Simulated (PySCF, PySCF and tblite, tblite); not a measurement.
# C8H14: conformers and averaged spectra, part 3 of 4

PySCF and tblite. Atoms count from 0. Earlier steps stand in the parts before.

## 16. Couplings, conformer 1: B3LYP/pcSseg-1+pcJ-1

What the job is given:

```
{"job": {"xc": "B3LYP", "basis": {"default": "pcSseg-1", "H": "pcJ-1"}, "nuclei": ["H", "F", "P", "Si", "B"], "kind": "j"}, "charge": 0, "multiplicity": 1}
C      3.239648    -0.203248    -0.421081
C      2.148101     0.212628     0.222162
C      0.735530    -0.096104    -0.167202
C      0.012501    -0.882189     0.934351
C     -1.439312    -1.173392     0.571186
C     -2.199547     0.104152     0.233038
C     -1.494578     0.890150    -0.866760
C     -0.042958     1.182521    -0.503848
H      4.243689     0.061311    -0.078377
H      3.167789    -0.826917    -1.318699
H      2.264464     0.837021     1.119362
H      0.758856    -0.727796    -1.075040
H      0.045553    -0.292730     1.869614
H      0.558240    -1.817555     1.138348
H     -1.464593    -1.852182    -0.300611
H     -1.935606    -1.711339     1.395371
H     -2.270998     0.733562     1.138920
H     -3.234856    -0.130269    -0.063809
H     -1.522632     0.306503    -1.804774
H     -2.030378     1.831160    -1.072693
H     -0.013171     1.856419     0.372756
H      0.463848     1.717679    -1.323061
```

Log:

```text
coarse grid: 17368 points
cycle   1  E = -313.1141710030  dE =  6.907e-01  |g| = 5.166e-01  |ddm| = 3.585e+00
cycle   2  E = -313.0777929482  dE =  3.638e-02  |g| = 6.455e-01  |ddm| = 1.069e+00
cycle   3  E = -313.1888427941  dE = -1.110e-01  |g| = 7.445e-02  |ddm| = 6.542e-01
cycle   4  E = -313.1898407127  dE = -9.979e-04  |g| = 3.559e-02  |ddm| = 1.052e-01
cycle   5  E = -313.1901176530  dE = -2.769e-04  |g| = 1.438e-02  |ddm| = 3.567e-02
cycle   6  E = -313.1901658264  dE = -4.817e-05  |g| = 4.248e-03  |ddm| = 1.371e-02
cycle   7  E = -313.1901704032  dE = -4.577e-06  |g| = 2.189e-04  |ddm| = 3.734e-03
final grid: 164872 points
cycle   8  E = -313.2604952055  dE = -6.420e-05  |g| = 6.687e-03  |ddm| = 3.778e-02
cycle   9  E = -313.2604879076  dE =  7.298e-06  |g| = 8.493e-03  |ddm| = 1.343e-02
cycle  10  E = -313.2605067669  dE = -1.886e-05  |g| = 1.013e-03  |ddm| = 8.218e-03
cycle  11  E = -313.2605069855  dE = -2.186e-07  |g| = 4.039e-04  |ddm| = 1.239e-03
cycle  12  E = -313.2605070236  dE = -3.811e-08  |g| = 1.302e-04  |ddm| = 3.639e-04
cycle  13  E = -313.2605070275  dE = -3.871e-09  |g| = 3.530e-05  |ddm| = 1.315e-04
cycle  14  E = -313.2605070278  dE = -3.183e-10  |g| = 2.279e-06  |ddm| = 3.342e-05
converged SCF energy = -313.2605070278

Indirect spin-spin couplings (Hz)
  i      j    bonds     total        FC       PSO       DSO        SD
  8 H    9 H    2      2.262     2.399     3.262    -3.399         -
  8 H   10 H    3     11.157    11.606     0.045    -0.493         -
  8 H   11 H    4     -0.352    -0.025     1.148    -1.475         -
  9 H   10 H    3     17.542    18.441     2.208    -3.107         -
  9 H   11 H    4     -0.373    -0.596    -1.656     1.880         -
 10 H   11 H    3     10.452    10.870     2.176    -2.594         -
 10 H   13 H    4     -0.266    -0.204     0.294    -0.357         -
 10 H   21 H    4     -0.267    -0.204     0.301    -0.364         -
 11 H   12 H    3     12.474    12.820     2.112    -2.459         -
 11 H   13 H    3      4.067     4.053    -0.111     0.125         -
 11 H   15 H    4     -0.555    -0.361     1.142    -1.336         -
 11 H   16 H    5     -0.219     0.009     1.130    -1.358         -
 11 H   19 H    4     -0.553    -0.359     1.142    -1.335         -
 11 H   20 H    3     12.493    12.839     2.112    -2.458         -
 11 H   21 H    3      4.060     4.046    -0.109     0.123         -
 12 H   13 H    2    -14.735   -14.774     1.670    -1.631         -
 12 H   14 H    3     14.260    14.638     2.170    -2.548         -
 12 H   15 H    3      4.206     4.251     0.042    -0.087         -
 12 H   17 H    4     -0.553    -0.339     1.210    -1.425         -
 12 H   18 H    5     -0.243    -0.002     1.193    -1.434         -
 12 H   21 H    4     -0.539    -0.334     1.231    -1.436         -
 13 H   14 H    3      4.046     4.087     0.025    -0.066         -
 13 H   15 H    3      3.381     3.467     0.170    -0.256         -
 13 H   16 H    4     -0.572    -0.359     1.202    -1.416         -
 13 H   17 H    4      1.378     1.586     1.428    -1.636         -
 13 H   19 H    5      0.386     0.636     1.433    -1.684         -
 13 H   20 H    4     -0.539    -0.334     1.231    -1.436         -
 13 H   21 H    4      1.788     2.005     1.492    -1.710         -
 14 H   15 H    2    -14.916   -14.911     1.839    -1.844         -
 14 H   16 H    3     14.242    14.632     2.224    -2.614         -
 14 H   17 H    3      4.108     4.165     0.097    -0.154         -
 14 H   19 H    4     -0.569    -0.346     1.238    -1.461         -
 14 H   20 H    5     -0.243    -0.002     1.192    -1.434         -
 15 H   16 H    3      4.115     4.172     0.096    -0.153         -
 15 H   17 H    3      3.273     3.375     0.249    -0.350         -
 15 H   18 H    4     -0.568    -0.345     1.237    -1.460         -
 15 H   19 H    4      1.387     1.602     1.461    -1.675         -
 15 H   21 H    5      0.385     0.636     1.433    -1.684         -
 16 H   17 H    2    -14.788   -14.778     1.860    -1.869         -
 16 H   18 H    3     14.232    14.623     2.224    -2.614         -
 16 H   19 H    3      4.119     4.175     0.095    -0.151         -
 16 H   21 H    4     -0.572    -0.359     1.202    -1.416         -
 17 H   18 H    3      4.107     4.164     0.097    -0.154         -
 17 H   19 H    3      3.274     3.375     0.249    -0.350         -
 17 H   20 H    4     -0.551    -0.336     1.209    -1.424         -
 17 H   21 H    4      1.380     1.588     1.428    -1.636         -
 18 H   19 H    2    -14.905   -14.900     1.840    -1.845         -
 18 H   20 H    3     14.257    14.635     2.170    -2.548         -
 18 H   21 H    3      4.036     4.077     0.028    -0.070         -
 19 H   20 H    3      4.202     4.247     0.041    -0.085         -
 19 H   21 H    3      3.386     3.471     0.170    -0.255         -
 20 H   21 H    2    -14.744   -14.783     1.669    -1.630         -
```

It took 2.1 min on 1 thread of Intel Xeon Platinum 8259CL at 2.50GHz, shared host; peak memory 1.4 GiB.

In short: HOMO -7.04 eV, LUMO 0.25 eV; dipole 0.45 D.

## 17. Couplings, conformer 2: B3LYP/pcSseg-1+pcJ-1

What the job is given:

```
{"job": {"xc": "B3LYP", "basis": {"default": "pcSseg-1", "H": "pcJ-1"}, "nuclei": ["H", "F", "P", "Si", "B"], "kind": "j"}, "charge": 0, "multiplicity": 1}
C     -1.021029    -1.970053     2.134385
C     -0.556203    -0.723693     2.034686
C     -0.382872     0.081578     0.780678
C      1.071794     0.552969     0.635308
C      1.267020     1.430941    -0.595461
C      0.790855     0.729417    -1.862593
C     -0.654424     0.263718    -1.725160
C     -0.846387    -0.616774    -0.494826
H     -1.098528    -2.466353     3.105114
H     -1.344348    -2.544099     1.261921
H     -0.246877    -0.208525     2.953823
H     -0.999724     0.995695     0.903442
H      1.721252    -0.338309     0.562857
H      1.384698     1.090875     1.545759
H      0.697813     2.369287    -0.464473
H      2.325874     1.721874    -0.689780
H      1.436467    -0.146830    -2.055175
H      0.900945     1.393347    -2.735406
H     -1.314147     1.146902    -1.645527
H     -0.972095    -0.277414    -2.631129
H     -0.267478    -1.549953    -0.620747
H     -1.903015    -0.915215    -0.398549
```

Log:

```text
coarse grid: 17368 points
cycle   1  E = -313.1122604268  dE =  7.014e-01  |g| = 5.213e-01  |ddm| = 3.608e+00
cycle   2  E = -313.0729657562  dE =  3.929e-02  |g| = 6.590e-01  |ddm| = 1.070e+00
cycle   3  E = -313.1882148718  dE = -1.152e-01  |g| = 6.669e-02  |ddm| = 6.510e-01
cycle   4  E = -313.1890499780  dE = -8.351e-04  |g| = 2.805e-02  |ddm| = 9.647e-02
cycle   5  E = -313.1892220086  dE = -1.720e-04  |g| = 1.079e-02  |ddm| = 3.083e-02
cycle   6  E = -313.1892478502  dE = -2.584e-05  |g| = 4.225e-03  |ddm| = 1.151e-02
cycle   7  E = -313.1892524198  dE = -4.570e-06  |g| = 2.884e-04  |ddm| = 3.539e-03
final grid: 164872 points
cycle   8  E = -313.2590359587  dE = -7.193e-05  |g| = 7.128e-03  |ddm| = 4.185e-02
cycle   9  E = -313.2590274087  dE =  8.550e-06  |g| = 9.140e-03  |ddm| = 1.415e-02
cycle  10  E = -313.2590491606  dE = -2.175e-05  |g| = 8.499e-04  |ddm| = 8.571e-03
cycle  11  E = -313.2590493079  dE = -1.473e-07  |g| = 3.601e-04  |ddm| = 1.151e-03
cycle  12  E = -313.2590493371  dE = -2.924e-08  |g| = 1.332e-04  |ddm| = 3.577e-04
cycle  13  E = -313.2590493413  dE = -4.140e-09  |g| = 4.074e-05  |ddm| = 1.384e-04
cycle  14  E = -313.2590493417  dE = -4.183e-10  |g| = 2.775e-06  |ddm| = 3.669e-05
converged SCF energy = -313.2590493417

Indirect spin-spin couplings (Hz)
  i      j    bonds     total        FC       PSO       DSO        SD
  8 H    9 H    2      1.541     1.646     3.182    -3.287         -
  8 H   10 H    3     12.025    12.476     0.008    -0.458         -
  8 H   11 H    4     -3.068    -2.803     1.173    -1.439         -
  8 H   17 H    7     -0.158    -0.014     0.764    -0.908         -
  9 H   10 H    3     18.393    19.291     2.188    -3.086         -
  9 H   11 H    4     -3.118    -2.885     0.869    -1.101         -
  9 H   20 H    5      0.162    -0.181    -1.900     2.242         -
 10 H   11 H    3      4.442     4.434     0.102    -0.094         -
 10 H   12 H    4     -0.258    -0.213     0.199    -0.244         -
 10 H   17 H    6     -0.185    -0.039     0.917    -1.063         -
 10 H   19 H    5      0.593     0.769     1.091    -1.267         -
 10 H   20 H    4     -0.810    -0.550     1.182    -1.443         -
 10 H   21 H    4     -0.773    -0.515     1.163    -1.421         -
 11 H   12 H    3     13.108    13.450     2.135    -2.477         -
 11 H   13 H    3      3.684     3.660    -0.058     0.082         -
 11 H   15 H    4     -0.460    -0.265     1.158    -1.353         -
 11 H   16 H    5     -0.255    -0.025     1.138    -1.367         -
 11 H   19 H    4     -0.503    -0.305     1.155    -1.353         -
 11 H   20 H    3     12.235    12.579     2.123    -2.467         -
 11 H   21 H    3      3.445     3.449    -0.088     0.083         -
 12 H   13 H    2    -14.772   -14.811     1.667    -1.628         -
 12 H   14 H    3     14.265    14.644     2.173    -2.551         -
 12 H   15 H    3      4.064     4.112     0.049    -0.097         -
 12 H   17 H    4     -0.563    -0.347     1.210    -1.427         -
 12 H   18 H    5     -0.245    -0.002     1.192    -1.435         -
 12 H   21 H    4     -0.521    -0.316     1.219    -1.424         -
 13 H   14 H    3      4.092     4.127     0.026    -0.061         -
 13 H   15 H    3      3.404     3.487     0.165    -0.248         -
 13 H   16 H    4     -0.584    -0.367     1.198    -1.414         -
 13 H   17 H    4      1.310     1.519     1.428    -1.636         -
 13 H   19 H    5      0.282     0.535     1.434    -1.686         -
 13 H   20 H    4     -0.481    -0.265     1.200    -1.415         -
 13 H   21 H    4      1.965     2.190     1.482    -1.706         -
 14 H   15 H    2    -14.799   -14.793     1.844    -1.851         -
 14 H   16 H    3     14.192    14.583     2.222    -2.612         -
 14 H   17 H    3      4.111     4.168     0.094    -0.151         -
 14 H   18 H    4     -0.152    -0.329    -1.227     1.403         -
 14 H   19 H    4     -0.571    -0.346     1.235    -1.459         -
 14 H   20 H    5     -0.248    -0.006     1.174    -1.416         -
 15 H   16 H    3      4.165     4.221     0.088    -0.144         -
 15 H   17 H    3      3.210     3.311     0.254    -0.355         -
 15 H   18 H    4     -0.568    -0.344     1.239    -1.463         -
 15 H   19 H    4      1.463     1.678     1.458    -1.673         -
 15 H   21 H    5      0.310     0.559     1.424    -1.674         -
 16 H   17 H    2    -14.803   -14.794     1.859    -1.868         -
 16 H   18 H    3     14.249    14.638     2.220    -2.610         -
 16 H   19 H    3      4.146     4.202     0.087    -0.143         -
 16 H   21 H    4     -0.569    -0.361     1.183    -1.391         -
 17 H   18 H    3      4.101     4.158     0.095    -0.151         -
 17 H   19 H    3      3.223     3.324     0.242    -0.343         -
 17 H   20 H    4     -0.559    -0.347     1.188    -1.400         -
 17 H   21 H    4      1.300     1.504     1.413    -1.617         -
 18 H   19 H    2    -14.870   -14.866     1.830    -1.835         -
 18 H   20 H    3     14.296    14.665     2.153    -2.522         -
 18 H   21 H    3      3.990     4.022    -0.002    -0.030         -
 19 H   20 H    3      4.191     4.227     0.012    -0.048         -
 19 H   21 H    3      3.552     3.623     0.123    -0.194         -
 20 H   21 H    2    -14.428   -14.498     1.604    -1.534         -
```

It took 1.9 min on 1 thread of Intel Xeon Platinum 8259CL at 2.50GHz, shared host; peak memory 1.5 GiB.

This run: HOMO -7.05 eV, LUMO 0.29 eV; dipole 0.48 D.

## 18. Couplings, conformer 3: B3LYP/pcSseg-1+pcJ-1

What the job is given:

```
{"job": {"xc": "B3LYP", "basis": {"default": "pcSseg-1", "H": "pcJ-1"}, "nuclei": ["H", "F", "P", "Si", "B"], "kind": "j"}, "charge": 0, "multiplicity": 1}
C      2.889986     0.249106     1.029006
C      1.583758     0.346561     0.776793
C      0.841287    -0.491484    -0.224215
C     -0.237499    -1.363021     0.442557
C     -1.437762    -0.555305     0.927790
C     -2.041452     0.275051    -0.200075
C     -0.994098     1.171630    -0.852186
C      0.207090     0.363672    -1.335226
H      3.380811     0.884642     1.771216
H      3.519615    -0.474269     0.499097
H      1.000100     1.088028     1.336795
H      1.580544    -1.163743    -0.691776
H      0.208045    -1.934263     1.272693
H     -0.585503    -2.104894    -0.298810
H     -2.195797    -1.232138     1.354672
H     -1.131426     0.113657     1.751300
H     -2.886275     0.876614     0.172651
H     -2.458368    -0.405567    -0.964256
H     -1.435187     1.726213    -1.696451
H     -0.664831     1.936610    -0.127039
H      0.969864     1.026427    -1.774501
H     -0.123316    -0.314145    -2.142941
```

Log:

```text
coarse grid: 17368 points
cycle   1  E = -313.1107321879  dE =  6.842e-01  |g| = 5.190e-01  |ddm| = 3.570e+00
cycle   2  E = -313.0707383637  dE =  3.999e-02  |g| = 6.587e-01  |ddm| = 1.080e+00
cycle   3  E = -313.1855217426  dE = -1.148e-01  |g| = 8.504e-02  |ddm| = 6.859e-01
cycle   4  E = -313.1867417009  dE = -1.220e-03  |g| = 4.391e-02  |ddm| = 1.206e-01
cycle   5  E = -313.1871874663  dE = -4.458e-04  |g| = 1.469e-02  |ddm| = 4.055e-02
cycle   6  E = -313.1872381617  dE = -5.070e-05  |g| = 3.813e-03  |ddm| = 1.360e-02
cycle   7  E = -313.1872418515  dE = -3.690e-06  |g| = 2.650e-04  |ddm| = 3.545e-03
final grid: 164872 points
cycle   8  E = -313.2573268550  dE = -7.146e-05  |g| = 7.069e-03  |ddm| = 4.865e-02
cycle   9  E = -313.2573187076  dE =  8.147e-06  |g| = 8.996e-03  |ddm| = 1.413e-02
cycle  10  E = -313.2573396961  dE = -2.099e-05  |g| = 1.164e-03  |ddm| = 8.884e-03
cycle  11  E = -313.2573399795  dE = -2.834e-07  |g| = 4.791e-04  |ddm| = 1.491e-03
cycle  12  E = -313.2573400349  dE = -5.541e-08  |g| = 1.234e-04  |ddm| = 3.889e-04
cycle  13  E = -313.2573400383  dE = -3.401e-09  |g| = 3.668e-05  |ddm| = 1.262e-04
cycle  14  E = -313.2573400386  dE = -3.431e-10  |g| = 3.363e-06  |ddm| = 3.658e-05
converged SCF energy = -313.2573400386

Indirect spin-spin couplings (Hz)
  i      j    bonds     total        FC       PSO       DSO        SD
  8 H    9 H    2      2.553     2.686     3.242    -3.376         -
  8 H   10 H    3     11.168    11.606    -0.080    -0.358         -
  8 H   11 H    4     -0.363    -0.029     1.184    -1.517         -
  9 H   10 H    3     17.431    18.321     2.145    -3.035         -
  9 H   11 H    4     -0.390    -0.620    -1.687     1.917         -
  9 H   13 H    5     -0.292    -0.190     0.492    -0.595         -
  9 H   21 H    5     -0.291    -0.188     0.498    -0.601         -
 10 H   11 H    3     11.811    12.230     2.158    -2.577         -
 10 H   12 H    4     -0.241    -0.185     0.144    -0.200         -
 10 H   13 H    4     -0.551    -0.319     1.377    -1.609         -
 10 H   15 H    5      0.369    -0.080    -2.362     2.811         -
 10 H   19 H    5      0.357    -0.095    -2.380     2.832         -
 10 H   20 H    4     -0.236    -0.186     0.116    -0.167         -
 10 H   21 H    4     -0.554    -0.323     1.375    -1.606         -
 11 H   12 H    3      2.671     2.707     0.090    -0.126         -
 11 H   13 H    3      5.285     5.227    -0.380     0.437         -
 11 H   14 H    4      0.406     0.596     1.374    -1.563         -
 11 H   15 H    4     -0.826    -0.597     1.307    -1.537         -
 11 H   16 H    5      0.619     0.863     1.406    -1.650         -
 11 H   18 H    4      0.405     0.595     1.373    -1.562         -
 11 H   19 H    4     -0.828    -0.599     1.307    -1.537         -
 11 H   20 H    3      2.657     2.694     0.093    -0.129         -
 11 H   21 H    3      5.274     5.216    -0.381     0.438         -
 12 H   13 H    2    -14.764   -14.774     1.737    -1.728         -
 12 H   14 H    3      3.309     3.387     0.151    -0.228         -
 12 H   15 H    3      4.041     4.079    -0.012    -0.026         -
 12 H   16 H    4      1.425     1.632     1.432    -1.639         -
 12 H   17 H    4     -0.565    -0.353     1.196    -1.408         -
 12 H   18 H    5      0.460     0.709     1.446    -1.694         -
 12 H   20 H    4      1.860     2.077     1.498    -1.716         -
 12 H   21 H    4     -0.361    -0.159     1.210    -1.412         -
 13 H   14 H    3      4.460     4.505     0.031    -0.076         -
 13 H   15 H    3     15.092    15.466     2.165    -2.539         -
 13 H   16 H    4     -0.566    -0.349     1.219    -1.436         -
 13 H   19 H    5     -0.241     0.003     1.199    -1.442         -
 13 H   20 H    4     -0.362    -0.160     1.211    -1.413         -
 14 H   15 H    2    -15.286   -15.307     1.762    -1.741         -
 14 H   16 H    3      3.225     3.325     0.235    -0.335         -
 14 H   17 H    3      4.266     4.318     0.072    -0.124         -
 14 H   18 H    4      1.399     1.611     1.452    -1.663         -
 14 H   19 H    4     -0.593    -0.378     1.221    -1.436         -
 14 H   20 H    5      0.461     0.710     1.447    -1.695         -
 15 H   16 H    3      4.175     4.221     0.042    -0.088         -
 15 H   17 H    3     14.469    14.848     2.190    -2.569         -
 15 H   18 H    4     -0.592    -0.377     1.221    -1.436         -
 15 H   21 H    5     -0.240     0.003     1.199    -1.442         -
 16 H   17 H    2    -14.701   -14.695     1.849    -1.854         -
 16 H   18 H    3      3.210     3.310     0.236    -0.336         -
 16 H   19 H    3      4.194     4.239     0.039    -0.085         -
 16 H   20 H    4      1.418     1.625     1.432    -1.639         -
 16 H   21 H    4     -0.571    -0.353     1.219    -1.437         -
 17 H   18 H    3      4.280     4.331     0.070    -0.122         -
 17 H   19 H    3     14.465    14.845     2.190    -2.569         -
 17 H   20 H    4     -0.570    -0.357     1.198    -1.410         -
 18 H   19 H    2    -15.298   -15.319     1.762    -1.742         -
 18 H   20 H    3      3.288     3.367     0.153    -0.231         -
 18 H   21 H    3      4.485     4.529     0.028    -0.072         -
 19 H   20 H    3      4.063     4.100    -0.013    -0.024         -
 19 H   21 H    3     15.073    15.447     2.165    -2.539         -
 20 H   21 H    2    -14.788   -14.797     1.737    -1.728         -
```

It took 1.7 min on 1 thread of Intel Xeon Platinum 8259CL at 2.50GHz, shared host; peak memory 1.4 GiB.

Key values: HOMO -7.04 eV, LUMO 0.18 eV; dipole 0.40 D.

(Continued in part 4 of 4.)
